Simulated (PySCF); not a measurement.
# RuSCl2: relaxation and vibrations of the singlet

Aim: relax RuSCl2 as a singlet from a hand-made T-shaped (ligand arrangement 2) geometry, check by its vibrations whether the end is a minimum, and collect its spectrum and constants.

Computed with PySCF 2.14.0. Level: PBE0, basis Ru def2-SVP with ECP28, S def2-SVP, Cl def2-SVP, scalar-relativistic core potentials, no spin–orbit coupling, density fitting.

### 1 The starting structure

4 atoms, charge 0, spin multiplicity 1.

Bond lengths: Ru1–S2 2.080 Å, Ru1–Cl3 2.240 Å, Ru1–Cl4 2.240 Å. Angles: S2–Ru1–Cl3 88.0°, S2–Ru1–Cl4 88.0°, Cl3–Ru1–Cl4 176.0°.

Coordinates in bohr (charge 0 multiplicity 1):
```
Ru    0.0000    0.0000   -0.6673
S     0.0000    0.0000    3.2633
Cl    4.2303    0.0000   -0.5195
Cl   -4.2303    0.0000   -0.5195
```

### 2 T-shaped (ligand arrangement 2) start, singlet: relaxation

One driver script runs all steps and calls PySCF; scf.py shows how it sets up the SCF of each step. The optimiser is the driver's own. Before each start the driver seeks the lowest SCF state from one or more starting densities and follows internal instabilities, so scf.py alone need not reach the same state.

The program finds C2v symmetry in the start, which this walk keeps. The walk stops when the largest gradient is under 0.0003 Eh/bohr and the energy has settled too.

The input, scf.py:

```python
from pyscf import gto, scf, dft
mol = gto.M(atom='''
Ru     0.000000     0.000000    -0.353121
S      0.000000     0.000000     1.726879
Cl     2.238600    -0.000000    -0.274921
Cl    -2.238600     0.000000    -0.274921''',
    basis={'Ru': 'def2-SVP', 'S': 'def2-SVP', 'Cl': 'def2-SVP'},
    ecp={'Ru': 'def2-SVP'},
    charge=0, spin=0)
mf = dft.RKS(mol, xc='PBE0')
mf.grids.atom_grid = (50, 194)
aux = {'Ru': 'def2-universal-JKFIT', 'S': 'def2-universal-JKFIT', 'Cl': 'def2-universal-JKFIT'}
mf = mf.density_fit(auxbasis=aux)
mf.kernel()
```

Steps of the walk:

```tsv
step	energy (Eh)	change (kJ/mol)	largest symmetric gradient (Eh/bohr)
0	-1412.576952	0.00	0.10201
1	-1412.612578	-93.54	0.04663
2	-1412.630264	-139.97	0.04718
3	-1412.639990	-165.51	0.02466
4	-1412.648542	-187.96	0.01769
5	-1412.653447	-200.84	0.00949
6	-1412.654415	-203.38	0.00283
7	-1412.654477	-203.54	0.00141
8	-1412.654481	-203.55	0.00008
9	-1412.654481	-203.55	0.00002
```

The walk needed 30 s of wall time on 4 threads, shared host.

After 9 steps and 203.6 kJ/mol it ends at C2v: Ru–Cl 2.197 Å (×2), Ru–S 1.993 Å; Cl–Ru–Cl 118.9°, Cl–Ru–S 120.6° (×2).

### 3 Is it a minimum? Harmonic modes

The point is checked on the finer grid, and tightened if its gradient asks for it. The Hessian and the dipole derivatives come from central differences of analytic gradients, with steps of 0.01 bohr.

scf.py, as its differences from that of step 2:

```diff
@@ -3,4 +3,4 @@
-Ru     0.000000     0.000000    -0.353121
-S      0.000000     0.000000     1.726879
-Cl     2.238600    -0.000000    -0.274921
-Cl    -2.238600     0.000000    -0.274921''',
+Ru    -0.000000    -0.000000     0.070729
+S     -0.000000    -0.000000     2.063979
+Cl     1.892154    -0.000000    -1.046607
+Cl    -1.892154     0.000000    -1.046607''',
@@ -11 +11 @@
-mf.grids.atom_grid = (50, 194)
+mf.grids.atom_grid = (75, 302)
```

This SCF starts from the last density.

SCF at the final geometry:

```text
init E= -1412.65455169545
  HOMO = -0.264717349714395  LUMO = -0.174613661534156  gap/eV = 2.45185
cycle= 1 E= -1412.65455169518  delta_E= 2.65e-10  |g|= 3.16e-05  |ddm|= 5.37e-05
  HOMO = -0.264721598787668  LUMO = -0.174611066179926  gap/eV = 2.45203
cycle= 2 E= -1412.65455169213  delta_E= 3.05e-09  |g|= 0.000108  |ddm|= 0.000144
  HOMO = -0.264716439211107  LUMO = -0.174610523119003  gap/eV = 2.45191
cycle= 3 E= -1412.65455169529  delta_E= -3.16e-09  |g|= 2.91e-05  |ddm|= 0.00011
  HOMO = -0.264717904460548  LUMO = -0.174612421733375  gap/eV = 2.45190
cycle= 4 E= -1412.6545516955  delta_E= -2.08e-10  |g|= 1.15e-06  |ddm|= 2.56e-05
  HOMO = -0.264717899780981  LUMO = -0.174612374952329  gap/eV = 2.45190
cycle= 5 E= -1412.65455169551  delta_E= -9.55e-12  |g|= 1.65e-07  |ddm|= 1.56e-06
  HOMO = -0.264717943093462  LUMO = -0.174612384645054  gap/eV = 2.45190
Extra cycle  E= -1412.6545516955  delta_E= 9.09e-12  |g|= 4.91e-07  |ddm|= 8.39e-07
converged SCF energy = -1412.6545516955
```

The whole step took 53 s.

Geometry: C2v; Ru–Cl 2.197 Å (×2), Ru–S 1.993 Å; Cl–Ru–Cl 118.9°, Cl–Ru–S 120.6° (×2).

Modes, for the most abundant isotopes:

```tsv
symmetry	ω (cm⁻¹)	IR (km/mol)	type
b1	94	0.2	bend
a1	108	0.0	bend
b2	112	0.1	bend
a1	395	15.7	stretch
b2	427	84.1	stretch
a1	618	58.8	stretch
```

Every mode is real; the point is a minimum.

Constants and moments:

- Dipole moment: 1.78 D
- Highest occupied level: -7.20 eV
- Lowest empty level: -4.75 eV
- Rotational constants: 0.07903, 0.06732, 0.03635 cm⁻¹
- Zero-point energy: 10.5 kJ/mol
- Principal polarisabilities: 43.1, 86.5, 94.5 bohr³
- Atomisation energy without zero-point energy: 969 kJ/mol
- Principal traceless quadrupole moments about the centre of mass: -3.58, -2.15, 5.73 D Å
- Entropy at 298.15 K and 1 bar: 340.5 J/(mol K)
- Heat capacity Cp at 298.15 K: 73.9 J/(mol K)
- Enthalpy at 298.15 K above 0 K: 17.60 kJ/mol
- Rotational symmetry number: 2

Charges (e) and bond orders:

```json
{"atom": "Ru1", "Mulliken": "0.20", "Löwdin": "-0.91", "polar tensor": "1.17", "Mayer order to Ru1": "–"}
{"atom": "S2", "Mulliken": "0.08", "Löwdin": "0.50", "polar tensor": "-0.32", "Mayer order to Ru1": "2.41"}
{"atom": "Cl3,4", "Mulliken": "-0.14", "Löwdin": "0.20", "polar tensor": "-0.43", "Mayer order to Ru1": "1.13"}
```

Mulliken populations on Ru1 (outside its core potential): s 2.51, p 6.49, d 6.78, f 0.01.

### 4 Would spin polarisation lower it?

At the lowest minimum the closed shell is tested against spin polarisation, on the (50, 194) grid. It is unstable: an open-shell solution lies lower. That solution was not followed to a minimum here.

### 5 Summary of results

| quantity | value |
| --- | --- |
| minimum | singlet, C2v (closed shell, unstable towards spin polarisation) |
| geometry | Ru–Cl 2.197 Å (×2), Ru–S 1.993 Å; Cl–Ru–Cl 118.9°, Cl–Ru–S 120.6° (×2) |
| wavenumbers (cm⁻¹) | 94 (b1), 108 (a1), 112 (b2), 395 (a1), 427 (b2), 618 (a1) |
| dipole moment | 1.78 D |
| highest occupied, lowest empty level | -7.20, -4.75 eV |
| polar-tensor charge of Ru1 | +1.17 e |
| zero-point energy | 10.5 kJ/mol |

In words: The T-shaped (ligand arrangement 2) start keeps its C2v symmetry and ends in a minimum. The strongest infrared band lies at 427 cm⁻¹ (b2, stretch). Only this shape and spin were tried, so other structures or states may lie lower. A stability analysis at the minimum finds the closed shell unstable towards spin polarisation: an open-shell solution lies lower, and these values are not those of the lowest state.

The search up to here took 1.8 min.
